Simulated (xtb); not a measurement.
# C3H7BSe (SMILES B/C=C/[Se]C): GFN0-xTB

Aim: the energy change on altering one bond length of C3H7BSe at GFN0-xTB, from 2 runs. 

The results are computed with xtb 6.7.1.

10 further runs of the same task are left out: 10 set aside as unsound or not needed.

### Step 1. The molecule

The species is C3H7BSe (12 atoms), meant as a singlet with charge 0. As SMILES, `B/C=C/[Se]C`. The shape comes from GFN2-xTB, which is rough for such elements, and wasn't checked as a minimum. This is one conformer, not always the lowest.

Bond lengths: B1–C2 1.530 Å, C2–C3 1.343 Å, C3–Se4 1.881 Å, Se4–C5 1.957 Å, B1–H6 1.171 Å, B1–H7 1.170 Å, C2–H8 1.086 Å, C3–H9 1.083 Å, C5–H10 1.087 Å, C5–H11 1.087 Å, C5–H12 1.088 Å. Some angles: B1–C2–C3 122.5°, C2–C3–Se4 125.5°, C3–Se4–C5 97.5°, B1–C2–H8 120.8°, C3–C2–H8 116.7°, C2–B1–H6 119.7°, C2–B1–H7 120.2°, C2–C3–H9 121.3°, Se4–C3–H9 113.2°, Se4–C5–H10 107.6°.

### Step 2. Energy and forces at GFN0-xTB

struc.xyz reads:

```xyz
12

B     -0.485340     2.288510     1.412620
C     -0.964080     0.900220     0.983950
C     -0.240690     0.103940     0.179330
Se    -0.744440    -1.614830    -0.396770
C      0.847370    -2.001980    -1.467540
H      0.541600     2.693470     1.022390
H     -1.141170     2.942460     2.126880
H     -1.917960     0.510860     1.326040
H      0.722800     0.416670    -0.203910
H      0.709320    -2.980000    -1.921250
H      0.951070    -1.245490    -2.241510
H      1.721510    -2.013830    -0.820220
```

The run is started by

```bash
$ xtb --json --gfn 0 --grad -P 1 -- struc.xyz > out.txt 2> xtb.err
```

The log of the run (excerpt; [...] marks lines left out):

```text
* xtb version 6.7.1
[...]
          :  # basis functions                  40          :
[...]
          :  # electrons                        28          :
[...]
 Zeroth order Hamiltonian       ...        0 min,  0.000 sec ( 13.128%)
[...]
         ::                     SUMMARY                     ::
         :::::::::::::::::::::::::::::::::::::::::::::::::::::
         :: total energy             -14.787208162027 Eh    ::
         :: gradient norm              0.018820915360 Eh/a0 ::
         :: HOMO-LUMO gap              2.749479844365 eV    ::
         ::.................................................::
         :: H0 energy                -14.955997183606 Eh    ::
         :: repulsion energy           0.204228918074 Eh    ::
         :: electrostat energy        -0.019666897710 Eh    ::
         :: -> Gsolv                   0.000000000000 Eh    ::
         ::    -> Gsasa                0.000000000000 Eh    ::
         ::    -> Gshift               0.000000000000 Eh    ::
         :: dispersion energy         -0.003016436657 Eh    ::
         :: short-range corr.         -0.012756562129 Eh    ::
         :: add. restraining           0.000000000000 Eh    ::
         :: total charge               0.000000000000 e     ::
         :::::::::::::::::::::::::::::::::::::::::::::::::::::
[...]
        14        2.0000           -0.3990067             -10.8575 (HOMO)
        15                         -0.2979652              -8.1080 (LUMO)
[...]
     #   Z          covCN         q      C6AA      α(0)
     1   5 B        2.786    -0.117    40.211    10.338
     2   6 C        2.847    -0.142    33.345     9.434
     3   6 C        2.885    -0.034    30.406     9.012
     4  34 Se       1.981    -0.186   233.837    26.717
     5   6 C        3.741    -0.264    29.005     7.775
     6   1 H        0.939     0.080     1.975     2.197
     7   1 H        0.939     0.080     1.978     2.199
     8   1 H        0.925     0.130     1.535     1.938
     9   1 H        0.926     0.095     1.830     2.116
    10   1 H        0.925     0.124     1.579     1.965
    11   1 H        0.925     0.116     1.647     2.007
    12   1 H        0.925     0.116     1.643     2.004
[...]
     #   Z sym  total        # sym  WBO       # sym  WBO       # sym  WBO
 ---------------------------------------------------------------------------
     1   5 B    2.933 --     2 C    1.020     7 H    0.891     6 H    0.889
     2   6 C    3.878 --     3 C    1.775     1 B    1.020     8 H    0.972
                             4 Se   0.116
     3   6 C    3.955 --     2 C    1.775     4 Se   1.136     9 H    0.961
     4  34 Se   2.365 --     3 C    1.136     5 C    1.017     2 C    0.116
     5   6 C    3.969 --     4 Se   1.017    12 H    0.978    11 H    0.978
                            10 H    0.976
     6   1 H    0.884 --     1 B    0.889
     7   1 H    0.888 --     1 B    0.891
     8   1 H    0.988 --     2 C    0.972
     9   1 H    0.976 --     3 C    0.961
    10   1 H    0.981 --     5 C    0.976
    11   1 H    0.982 --     5 C    0.978
[...]
          | TOTAL ENERGY              -14.787208162027 Eh   |
          | GRADIENT NORM               0.018820915360 Eh/α |
          | HOMO-LUMO GAP               2.749479844365 eV   |
           -------------------------------------------------
[...]
```

Standard error:

```text
normal termination of xtb
```

It took 0.042 s on 1 thread of Intel Xeon Platinum 8259CL at 2.50GHz (Skylake/Cascade Lake), shared host.

### Step 3. The distorted shape

.CHRG reads:

```
0
```

.UHF reads:

```
0
```

geom.xyz reads:

```xyz
12

B     -0.568299     1.683323     2.031791
C     -1.047039     0.295033     1.603121
C     -0.323649    -0.501247     0.798501
Se    -0.827399    -2.220017     0.222401
C      0.764411    -2.607167    -0.848369
H      0.458641     2.088283     1.641561
H     -1.224129     2.337273     2.746051
H     -2.000919    -0.094327     1.945211
H      0.639841    -0.188517     0.415261
H      0.626361    -3.585187    -1.302079
H      0.951070    -1.245490    -2.241510
H      1.638551    -2.619017    -0.201049
```

The run is started by

```bash
$ xtb geom.xyz --json --grad --gfn 0 > out.txt
```

The log of the run (excerpt; [...] marks lines left out):

```text
* xtb version 6.7.1
[...]
          :  # basis functions                  40          :
[...]
          :  # electrons                        28          :
[...]
 Zeroth order Hamiltonian       ...        0 min,  0.000 sec ( 12.473%)
[...]
         ::                     SUMMARY                     ::
         :::::::::::::::::::::::::::::::::::::::::::::::::::::
         :: total energy             -14.684232466346 Eh    ::
         :: gradient norm              0.071581120364 Eh/a0 ::
         :: HOMO-LUMO gap              1.700570686111 eV    ::
         ::.................................................::
         :: H0 energy                -14.832336188927 Eh    ::
         :: repulsion energy           0.184861716112 Eh    ::
         :: electrostat energy        -0.020718997846 Eh    ::
         :: -> Gsolv                   0.000000000000 Eh    ::
         ::    -> Gsasa                0.000000000000 Eh    ::
         ::    -> Gshift               0.000000000000 Eh    ::
         :: dispersion energy         -0.003282433556 Eh    ::
         :: short-range corr.         -0.012756562129 Eh    ::
         :: add. restraining           0.000000000000 Eh    ::
         :: total charge              -0.000000000000 e     ::
         :::::::::::::::::::::::::::::::::::::::::::::::::::::
[...]
        14        2.0000           -0.4031813             -10.9711 (HOMO)
        15                         -0.3406865              -9.2706 (LUMO)
[...]
          | TOTAL ENERGY              -14.684232466346 Eh   |
          | GRADIENT NORM               0.071581120364 Eh/α |
          | HOMO-LUMO GAP               1.700570686111 eV   |
           -------------------------------------------------
[...]
```

Standard error:

```text
normal termination of xtb
```

Run time: 0.043 s. Hardware: 1 thread of Intel Xeon Platinum 8259CL at 2.50GHz (Skylake/Cascade Lake), shared host.

### Step 4. Summary of results

Level: GFN0-xTB.

| quantity | value |
| --- | --- |
| first shape: total energy | -14.78721 Eh |
| first shape: dipole moment | 3.30 D |
| first shape: HOMO energy | -10.86 eV |
| first shape: LUMO energy | -8.11 eV |
| first shape: HOMO–LUMO gap | 2.75 eV |
| first shape: dispersion energy | -7.92 kJ/mol |
| first shape: largest force on an atom | 0.608 eV/Å |
| first shape: mean polarisability (D4 model) | 77.7 bohr³ |
| distorted shape: total energy | -14.68423 Eh |
| distorted shape: dipole moment | 4.30 D |
| distorted shape: HOMO energy | -10.97 eV |
| distorted shape: LUMO energy | -9.27 eV |
| distorted shape: HOMO–LUMO gap | 1.70 eV |
| distorted shape: dispersion energy | -8.62 kJ/mol |
| distorted shape: largest force on an atom | 2.502 eV/Å |
| distorted shape: mean polarisability (D4 model) | 82.1 bohr³ |
| energy change with the C5–H11 bond stretched from 1.087 to 1.957 Å | 2.802 eV |

With the C5–H11 bond stretched from 1.087 to 1.957 Å the energy rises by 2.80 eV (270 kJ/mol). The first shape isn't relaxed at this level, so the change isn't measured from a minimum. The largest force (first shape) is 0.61 eV/Å: the shape isn't a stationary point for this species at this level.
